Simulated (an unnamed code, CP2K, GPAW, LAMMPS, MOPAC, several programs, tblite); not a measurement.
# Zn2SeS: cheap methods against density-functional theory, part 2 of 2

Aim: run Zn2SeS through methods of unlike cost and see what each gets.

Several programs; a static lattice, no spin polarisation. Earlier steps stand in the parts before.

## (6) PBE/SZV (small basis, CP2K 2026.2)

A small atomic basis brings errors of its own in gap and pressure, and the grid adds noise to the pressure.

run.inp reads:

```
&GLOBAL
 PROJECT run
 RUN_TYPE ENERGY_FORCE
 PRINT_LEVEL LOW
&END GLOBAL
&FORCE_EVAL
 METHOD QS
 STRESS_TENSOR ANALYTICAL
 &DFT
  BASIS_SET_FILE_NAME BASIS_MOLOPT
  POTENTIAL_FILE_NAME GTH_POTENTIALS
  &QS
   EXTRAPOLATION USE_GUESS
  &END QS
  &MGRID
   CUTOFF 500
   REL_CUTOFF 50
  &END MGRID
  &XC
   &XC_FUNCTIONAL PBE
   &END XC_FUNCTIONAL
  &END XC
  &KPOINTS
   SCHEME MONKHORST-PACK 5 5 5
   SYMMETRY F
   FULL_GRID F
  &END KPOINTS
  &SCF
   ADDED_MOS 10
   EPS_SCF 1e-6
   MAX_SCF 80
   &DIAGONALIZATION
   &END DIAGONALIZATION
   &MIXING
    METHOD BROYDEN_MIXING
    ALPHA 0.3
   &END MIXING
   &SMEAR
    METHOD FERMI_DIRAC
    ELECTRONIC_TEMPERATURE [K] 232
   &END SMEAR
   &PRINT
    &ITERATION_INFO
    &END ITERATION_INFO
   &END PRINT
  &END SCF
  &PRINT
   &BAND_STRUCTURE
    FILE_NAME bands.bs
    ADDED_MOS 6
    &KPOINT_SET
     UNITS B_VECTOR
     SPECIAL_POINT 0.00000000 0.00000000 0.00000000
     NPOINTS 0
    &END KPOINT_SET
    &KPOINT_SET
     UNITS B_VECTOR
     SPECIAL_POINT 0.00000000 0.50000000 0.00000000
     NPOINTS 0
    &END KPOINT_SET
    &KPOINT_SET
     UNITS B_VECTOR
     SPECIAL_POINT 0.50000000 0.50000000 0.00000000
     NPOINTS 0
    &END KPOINT_SET
    &KPOINT_SET
     UNITS B_VECTOR
     SPECIAL_POINT 0.00000000 0.00000000 0.50000000
     NPOINTS 0
    &END KPOINT_SET
    &KPOINT_SET
     UNITS B_VECTOR
     SPECIAL_POINT 0.00000000 0.50000000 0.50000000
     NPOINTS 0
    &END KPOINT_SET
    &KPOINT_SET
     UNITS B_VECTOR
     SPECIAL_POINT 0.50000000 0.50000000 0.50000000
     NPOINTS 0
    &END KPOINT_SET
    &KPOINT_SET
     UNITS B_VECTOR
     SPECIAL_POINT 0.25000000 0.00000000 0.00000000
     NPOINTS 0
    &END KPOINT_SET
    &KPOINT_SET
     UNITS B_VECTOR
     SPECIAL_POINT 0.00000000 0.25000000 0.00000000
     NPOINTS 0
    &END KPOINT_SET
    &KPOINT_SET
     UNITS B_VECTOR
     SPECIAL_POINT 0.00000000 0.00000000 0.25000000
     NPOINTS 0
    &END KPOINT_SET
    &KPOINT_SET
     UNITS B_VECTOR
     SPECIAL_POINT 0.25000000 0.25000000 0.00000000
     NPOINTS 0
    &END KPOINT_SET
    &KPOINT_SET
     UNITS B_VECTOR
     SPECIAL_POINT 0.25000000 0.00000000 0.25000000
     NPOINTS 0
    &END KPOINT_SET
    &KPOINT_SET
     UNITS B_VECTOR
     SPECIAL_POINT 0.00000000 0.25000000 0.25000000
     NPOINTS 0
    &END KPOINT_SET
    &KPOINT_SET
     UNITS B_VECTOR
     SPECIAL_POINT 0.25000000 0.25000000 0.25000000
     NPOINTS 0
    &END KPOINT_SET
   &END BAND_STRUCTURE
  &END PRINT
 &END DFT
 &SUBSYS
  &CELL
   A 3.90906763 0.00000000 0.00000000
   B -0.00000000 3.90906763 0.00000000
   C -0.00000000 -0.00000000 5.52266182
  &END CELL
  &COORD
   SCALED
   S -0.00000000 0.00000000 -0.00000000
   Zn 0.00000000 0.50000000 0.76291412
   Se 0.50000000 0.50000000 0.50000000
   Zn 0.50000000 0.00000000 0.23708588
  &END COORD
  &KIND S
   BASIS_SET SZV-MOLOPT-SR-GTH
   POTENTIAL GTH-PBE
  &END KIND
  &KIND Zn
   BASIS_SET SZV-MOLOPT-SR-GTH
   POTENTIAL GTH-PBE
  &END KIND
  &KIND Se
   BASIS_SET SZV-MOLOPT-SR-GTH
   POTENTIAL GTH-PBE
  &END KIND
 &END SUBSYS
 &PRINT
  &STRESS_TENSOR
  &END STRESS_TENSOR
  &FORCES
  &END FORCES
 &END PRINT
&END FORCE_EVAL
```

Command:

```bash
cp2k.psmp -i run.inp
```

The program printed (excerpt; [...] marks lines left out):

```text
[...]
 CP2K| version string:                                       CP2K version 2026.2
[...]
                             - Atoms:                                          4
[...]
                             - Spherical basis functions:                     26
[...]
 Number of electrons:                                                         36
[...]
     1 NoMix/Diag. 0.30E+00     1.24373065      -140.6094930599 -1.41E+02
[...]
    12 Broy./Diag. 0.30E+00     0.00000094      -140.7180627802  3.12E-06
  *** SCF run converged in    12 steps ***
[...]
  Overlap energy of the core charge distribution:               0.00000001222938
  Self energy of the core charge distribution:               -203.39271541343484
  Core Hamiltonian energy:                                     61.64298369222240
  Hartree energy:                                              23.58474425056740
  Exchange-correlation energy:                                -22.55307532181056
  Electronic entropic energy:                                  -0.00000000000000
  Fermi energy:                                                 0.18327704515524
  Total energy:                                              -140.71806278022623
  Total energy (extrapolated to T->0):                       -140.71806278022623
[...]
 ENERGY| Total FORCE_EVAL ( QS ) energy [hartree]           -140.718067202429012
 FORCES| Atomic forces [hartree/bohr]
 FORCES|   Atom     x               y               z               |f|
 FORCES|      1  1.10133488E-11  1.13518556E-10  4.71019953E-08   4.71021334E-08
 FORCES|      2  2.88908425E-08  2.83237094E-08  1.57476155E-02   1.57476155E-02
 FORCES|      3 -1.25777013E-10 -1.26451630E-10 -7.16953478E-08   7.16955696E-08
 FORCES|      4  2.83210042E-08  2.88882697E-08 -1.57475914E-02   1.57475914E-02
 FORCES| Sum     5.70970830E-08  5.71990460E-08 -5.12961791E-10
 FORCES| Total atomic force                                       8.08212280E-08
[...]
```

Hardware: 2 threads of Arm Neoverse V1, shared host.

Gap 1.94 eV; pressure 3.4 GPa.

Further single points at scaled volumes (the reference cell, shape and fractional coordinates held; logs not shown):

```csv
volume (Å³/atom),"energy (meV/atom, from the lowest)"
18.57,169.8
19.83,58.9
21.10,7.8
22.36,0.0
23.63,26.3
```

A third-order Birch-Murnaghan fit gives V₀ = 21.96 Å³ an atom and B₀ = 79 GPa, with shape and fractional coordinates held.

## (7) coarse PBE (low cutoff and mesh, the unnamed code)

input.yaml reads:

```yaml
crystal:
  lattice:
    - [3.9090676328, 0.0, 0.0]
    - [0.0, 3.9090676328, 0.0]
    - [0.0, 0.0, 5.5226618231]
  atoms:
    - { symbol: S, position: [0.0, 0.0, 0.0] }
    - { symbol: Zn, position: [0.0, 0.5, 0.7629141167] }
    - { symbol: Se, position: [0.5, 0.5, 0.5] }
    - { symbol: Zn, position: [0.5, 0.0, 0.2370858833] }
kpoints:
  mp_grid: { grid: [2, 2, 2] }
  band_path:
    path:
      - [0.0, 0.0, 0.0]
      - [0.0, 0.5, 0.0]
      - [0.5, 0.5, 0.0]
      - [0.0, 0.0, 0.5]
      - [0.0, 0.5, 0.5]
      - [0.5, 0.5, 0.5]
    npoints: 1
hamiltonian:
  xc: pbe
scf:
  occupations: { method: fermi_dirac, width: 0.02 }
  n_extra_bands: 5
output:
  forces: true
  stress: true
  eigenvalues: true
basis:
  ecutwfc: 260
```

Command:

```bash
dft run input.yaml --threads 2 --pin off --max-ram 2764MiB --backend cpu --events-out ev --progress --plain --runs-dir out
```

The program printed (excerpt; [...] marks lines left out):

```text
Warning: basis.ecutwfc = 260 eV is below the records' recommended 420 eV, and the density's cutoff is lower with it unless basis.ecutrho_ratio is high enough to keep the records' density cutoff: compare with a run at a higher cutoff
Warning: RAYON_NUM_THREADS=2 ignored (pool sized by the plan → 2); use --threads N
scf.n_extra_bands = 5 over 23 filled bands (N_el = 46.0): the run solves 28 bands
[...]
Pseudopotentials: kind: paw
Pseudopotential: S, paw, valence charge 6, recommended cutoff 420 eV (normal), S.paw
Pseudopotential: Zn, paw, valence charge 12, recommended cutoff 420 eV (normal), Zn.paw
Pseudopotential: Se, paw, valence charge 16, recommended cutoff 420 eV (normal), Se.paw
Functional definition: PBE
[...]
Crystal: 4 atoms, lattice volume = 84.391 Å³
Basis set: ecut = 260 eV, 799 PW (Γ), exchange–correlation on 48×48×60 points (8 copies of the dense FFT grid, shifted against one another)
Bands: 28, of which v1, the nominal top of the filled ones, is band 23 counted from 1 (22 counted from 0)
Symmetry: 8 space group operations
Space group: P-4m2 (ITA 115), of the structure as read, at distance tolerance 4.4e-5 Å
k-points: 6 of 8
[...]
SCF iter   1: F=—  HF=-13009.719674 eV  |F-HF|=—  |Δ(HF+E_count)|=         —  Δρ=1.02e-2  dr2=7.78e-2  ethr=1.77e-3  ⟨swp⟩=6.5  Hψ=713  notcnv=0
[...]
SCF iter   8: F=-13009.535412 eV  HF=-13009.535412 eV  |F-HF|=8.50e-8  |Δ(HF+E_count)|=   1.37e-6  Δρ=6.03e-6  dr2=3.81e-8  ethr=2.17e-10  ⟨swp⟩=7.8  Hψ=769  notcnv=0
[...]
NSCF: frozen V_eff on 6 k-points
SCF converged after 8 iterations
Free energy (F): -13009.535412 eV
[...]
E sigma→0 (E₀):  -13009.535412 eV
Fermi energy:    7.333765 eV
[...]
--- Forces (eV/Å), atoms counted from 1 ---
  atom   1  S     -0.00000000     0.00000000     0.00000000
  atom   2  Zn    -0.00000000     0.00000000    -0.03520295
  atom   3  Se     0.00000000     0.00000000     0.00000000
  atom   4  Zn    -0.00000000     0.00000000     0.03520295
[...]
--- Stress (GPa, compression-positive) ---
        6.589490       0.000000      -0.000000
        0.000000       6.589490       0.000000
       -0.000000       0.000000       2.243610
  P = ⅓ Tr σ = 5.1409 GPa (51.409 kbar)
--- Band table (eV; the first three rows and the last of 6) ---
[... band rows left out ...]
[...]
```

Wall time 0.85 s (2 threads of Arm Neoverse V1, shared host); peak memory 0.29 GiB.

Gap 1.60 eV; pressure 5.1 GPa.

Further single points at scaled volumes (the reference cell, shape and fractional coordinates held; logs not shown):

```csv
volume (Å³/atom),"energy (meV/atom, from the lowest)"
19.41,169.0
20.25,68.7
21.10,17.6
21.94,17.2
22.79,0.0
23.63,8.4
```

No fit is made from these points.

## (8) PBE (plane waves, the unnamed code)

input.yaml: that of step 7 with these lines changed.

```diff
@@ -11,3 +11,3 @@
 kpoints:
-  mp_grid: { grid: [2, 2, 2] }
+  mp_grid: { grid: [6, 6, 6] }
   band_path:
@@ -24,3 +24,3 @@
 scf:
-  occupations: { method: fermi_dirac, width: 0.02 }
+  occupations: { method: fixed }
   n_extra_bands: 5
@@ -30,3 +30 @@
   eigenvalues: true
-basis:
-  ecutwfc: 260
```

Command:

```bash
dft run input.yaml --threads 2 --pin off --max-ram 2764MiB --backend cpu --events-out ev --progress --plain --runs-dir out
```

The program printed (excerpt; [...] marks lines left out):

```text
Warning: RAYON_NUM_THREADS=2 ignored (pool sized by the plan → 2); use --threads N
scf.n_extra_bands = 5 over 23 filled bands (N_el = 46.0): the run solves 28 bands
[...]
Pseudopotentials: kind: paw
Pseudopotential: S, paw, valence charge 6, recommended cutoff 420 eV (normal), S.paw
Pseudopotential: Zn, paw, valence charge 12, recommended cutoff 420 eV (normal), Zn.paw
Pseudopotential: Se, paw, valence charge 16, recommended cutoff 420 eV (normal), Se.paw
Functional definition: PBE
[...]
Crystal: 4 atoms, lattice volume = 84.391 Å³
Basis set: ecut = 420 eV, 1675 PW (Γ), exchange–correlation on 54×54×80 points (8 copies of the dense FFT grid, shifted against one another)
Bands: 28, of which v1, the nominal top of the filled ones, is band 23 counted from 1 (22 counted from 0)
Symmetry: 8 space group operations
Space group: P-4m2 (ITA 115), of the structure as read, at distance tolerance 4.4e-5 Å
[...]
SCF iter   1: F=—  HF=-13012.208326 eV  |F-HF|=—  |Δ(HF+E_count)|=         —  Δρ=6.86e-4  dr2=5.36e-4  ethr=1.77e-3  ⟨swp⟩=4.8  Hψ=4516  notcnv=0  defer=115
[...]
SCF iter   7: F=-13012.208357 eV  HF=-13012.208357 eV  |F-HF|=5.58e-8  |Δ(HF+E_count)|=   4.23e-7  Δρ=6.82e-6  dr2=7.63e-8  ethr=2.17e-10  ⟨swp⟩=8.3  Hψ=6790  notcnv=0
[...]
NSCF: frozen V_eff on 6 k-points
SCF converged after 7 iterations
Free energy (F): -13012.208357 eV
[...]
E sigma→0 (E₀):  -13012.208357 eV
Fermi energy:    6.450485 eV
[...]
--- Forces (eV/Å), atoms counted from 1 ---
  atom   1  S      0.00000000     0.00000000     0.00000000
  atom   2  Zn    -0.00000000     0.00000000     0.02219984
  atom   3  Se     0.00000000     0.00000000     0.00000000
  atom   4  Zn    -0.00000000     0.00000000    -0.02219984
[...]
--- Stress (GPa, compression-positive) ---
        2.243841       0.000000      -0.000000
        0.000000       2.243841       0.000000
       -0.000000       0.000000       2.250074
  P = ⅓ Tr σ = 2.2459 GPa (22.459 kbar)
--- Band table (eV; the first three rows and the last of 40) ---
[... band rows left out ...]
[...]
```

It took 6.6 s on 2 threads of Arm Neoverse V1, shared host; peak memory 0.36 GiB.

Gap 1.62 eV; pressure 2.2 GPa.

An earlier relaxation at this level, not shown, gives 21.79 Å³ an atom.

Further single points at scaled volumes (its own cell, shape and fractional coordinates held; logs not shown):

```csv
volume (Å³/atom),"energy (meV/atom, from the lowest)"
20.49,17.6
21.14,4.3
21.79,0.0
22.45,3.5
23.10,13.4
```

A third-order Birch-Murnaghan fit gives V₀ = 21.81 Å³ an atom and B₀ = 63 GPa, with shape and fractional coordinates held.

## (9) r2SCAN (plane waves, the unnamed code)

input.yaml: that of step 8 with these lines changed.

```diff
@@ -22,3 +22,3 @@
 hamiltonian:
-  xc: pbe
+  xc: r2scan
 scf:
```

Command:

```bash
dft run input.yaml --threads 2 --pin off --max-ram 2764MiB --backend cpu --events-out ev --progress --plain --runs-dir out
```

The program printed (excerpt; [...] marks lines left out):

```text
Warning: RAYON_NUM_THREADS=2 ignored (pool sized by the plan → 2); use --threads N
scf.n_extra_bands = 5 over 23 filled bands (N_el = 46.0): the run solves 28 bands
[...]
Pseudopotentials: kind: paw
Pseudopotential: S, paw, valence charge 6, recommended cutoff 500 eV (meta_gga), S.paw
Pseudopotential: Zn, paw, valence charge 12, recommended cutoff 500 eV (meta_gga), Zn.paw
Pseudopotential: Se, paw, valence charge 16, recommended cutoff 500 eV (meta_gga), Se.paw
Functional definition: r2SCAN
[...]
Crystal: 4 atoms, lattice volume = 84.391 Å³
Basis set: ecut = 500 eV, 2157 PW (Γ), exchange–correlation on 120×120×180 points (64 copies of the dense FFT grid, shifted against one another)
Bands: 28, of which v1, the nominal top of the filled ones, is band 23 counted from 1 (22 counted from 0)
Symmetry: 8 space group operations
Space group: P-4m2 (ITA 115), of the structure as read, at distance tolerance 4.4e-5 Å
[...]
SCF iter   8: F=-13038.907035 eV  HF=-13038.907035 eV  |F-HF|=5.79e-9  |Δ(HF+E_count)|=   2.26e-7  Δρ=7.69e-6  dr2=3.90e-8  dr2_τ=4.44e-10  ethr=2.17e-10  ⟨swp⟩=9.8  Hψ=6236  notcnv=0
[...]
NSCF: frozen V_eff on 6 k-points
SCF converged after 8 iterations
Free energy (F): -13038.907035 eV
[...]
E sigma→0 (E₀):  -13038.907035 eV
Fermi energy:    6.155433 eV
[...]
--- Forces (eV/Å), atoms counted from 1 ---
  atom   1  S      0.00000000     0.00000000     0.00000000
  atom   2  Zn     0.00000000     0.00000000     0.00119991
  atom   3  Se     0.00000000     0.00000000     0.00000000
  atom   4  Zn    -0.00000000     0.00000000    -0.00119991
[...]
--- Stress (GPa, compression-positive) ---
        0.027190       0.000000      -0.000000
        0.000000       0.027190       0.000000
       -0.000000       0.000000       0.024354
  P = ⅓ Tr σ = 0.0262 GPa (0.262 kbar)
--- Band table (eV; the first three rows and the last of 40) ---
[... band rows left out ...]
[...]
```

Run time: 15 s. Hardware: 2 threads of Arm Neoverse V1, shared host; peak memory 0.51 GiB.

Gap 2.17 eV; pressure 0.0 GPa.

An earlier relaxation at this level, not shown, gives 21.10 Å³ an atom.

Further single points at scaled volumes (its own cell, shape and fractional coordinates held; logs not shown):

```csv
volume (Å³/atom),"energy (meV/atom, from the lowest)"
19.83,19.2
20.46,4.6
21.10,0.0
21.73,3.9
22.36,15.1
```

A third-order Birch-Murnaghan fit gives V₀ = 21.11 Å³ an atom and B₀ = 72 GPa, with shape and fractional coordinates held.

## (10) The ladder

Run the same way but not shown above: PM6, GFN1-xTB (tblite), PBE/DZVP, PBE/single-zeta, GLLB-SC.

Gap and time are those of the single point on the reference cell; the volume comes from each method's relaxation, or else from its energy curve; the modulus is at fixed shape. Times are rough (shared host). GLLB-SC's gap includes its derivative discontinuity.

```csv
method,kind,gap (eV),volume (Å³/atom),B₀ (GPa),atoms computed,CPU time
CdTeZnSeHgS0.sw,force field,–,21.48,85,4,–
PM6,semi-empirical,2.61,–,–,72,–
PM7,semi-empirical,2.34,21.63,81,72,–
GFN1-xTB (tblite),tight binding,0.00,–,–,72,–
GFN2-xTB (tblite),tight binding,2.56,22.92,40,72,–
PBE/DZVP,small basis,1.61,21.97,66,4,–
PBE/single-zeta,small basis,1.54,–,–,4,–
PBE/SZV,small basis,1.94,21.96,79,4,–
coarse PBE,low cutoff and mesh,1.60,–,–,4,1.5 s
GLLB-SC,model potential,2.82,–,–,4,–
PBE,plane waves,1.62,21.79,63,4,13 s
r2SCAN,plane waves,2.17,21.10,72,4,30 s
```

## (11) What came out

The summary covers parts 1 to 2.

```
                                               quantity                                                 value
                                                 r2SCAN                 gap 2.17 eV, 21.10 Å³/atom, B₀ 72 GPa
         gap: nearest and farthest of the other methods          PM7 (+0.17 eV), GFN1-xTB (tblite) (-2.17 eV)
      volume: nearest and farthest of the other methods  CdTeZnSeHgS0.sw (+1.8 %), GFN2-xTB (tblite) (+8.6 %)
bulk modulus: nearest and farthest of the other methods            PBE/DZVP (-8 %), GFN2-xTB (tblite) (-44 %)
```

In words: Among the 9 methods compared for the gap (full PBE left aside), PM7 is nearest to r2SCAN and GFN1-xTB (tblite) farthest. For the volume, of the 5 methods compared (full PBE left aside), CdTeZnSeHgS0.sw comes nearest to r2SCAN and GFN2-xTB (tblite) is farthest. Among the 5 methods compared for the bulk modulus (full PBE left aside), PBE/DZVP is nearest to r2SCAN and GFN2-xTB (tblite) farthest. Classical potentials are fitted to lattice constants of common crystals, so a close volume there is built in, not predicted. A minimal basis or a coarse cutoff and mesh shifts results by its own error, so closeness to r2SCAN can be chance. Cluster runs see only the k-points that fold onto the zone centre, so their gaps can miss the band edges. GLLB-SC is compared with its derivative discontinuity added. No volume is given for PM6, GFN1-xTB (tblite), PBE/single-zeta, coarse PBE, which can hide a larger miss. GFN1-xTB (tblite) disagrees with r2SCAN even on whether there is a gap. r2SCAN is a yardstick, not the truth: it usually gives gaps below the measured ones.
